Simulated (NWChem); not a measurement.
## bromotrifluoromethane (CBrF₃)

SMILES: FC(F)(F)Br
```xyz
5

F      1.2957    -0.5533     1.0725
C      0.8140     0.0419     0.0000
F      1.2957    -0.5533    -1.0725
F      1.2001     1.3019     0.0000
Br    -1.1145    -0.0574     0.0000
```
Charge 0, spin multiplicity 1.

The numbers come from NWChem runs, not from measurements. Structure: optimised with PBE0/def2-SVP, a minimum by its harmonic frequencies.

Symmetry labels belong to the abelian group Cs used in the runs, with the axes of the coordinates shown; states degenerate in a higher group split over its labels.

The Hamiltonian is non-relativistic. B3LYP has NWChem's definition, with VWN1-RPA local correlation.

### Question
List the lowest 6 singlet excitations that TD-B3LYP/def2-SVP, VWN1-RPA local correlation gives, with oscillator strengths.

### Answer
| state | symmetry | energy (eV) | wavelength (nm) | f |
|---|---|---|---|---|
| 1 | a' | 6.60 | 188 | 0.000 |
| 2 | a" | 6.60 | 188 | 0.000 |
| 3 | a" | 9.79 | 127 | 0.000 |
| 4 | a' | 9.84 | 126 | 0.245 |
| 5 | a' | 10.56 | 117 | 0.004 |
| 6 | a" | 10.56 | 117 | 0.004 |
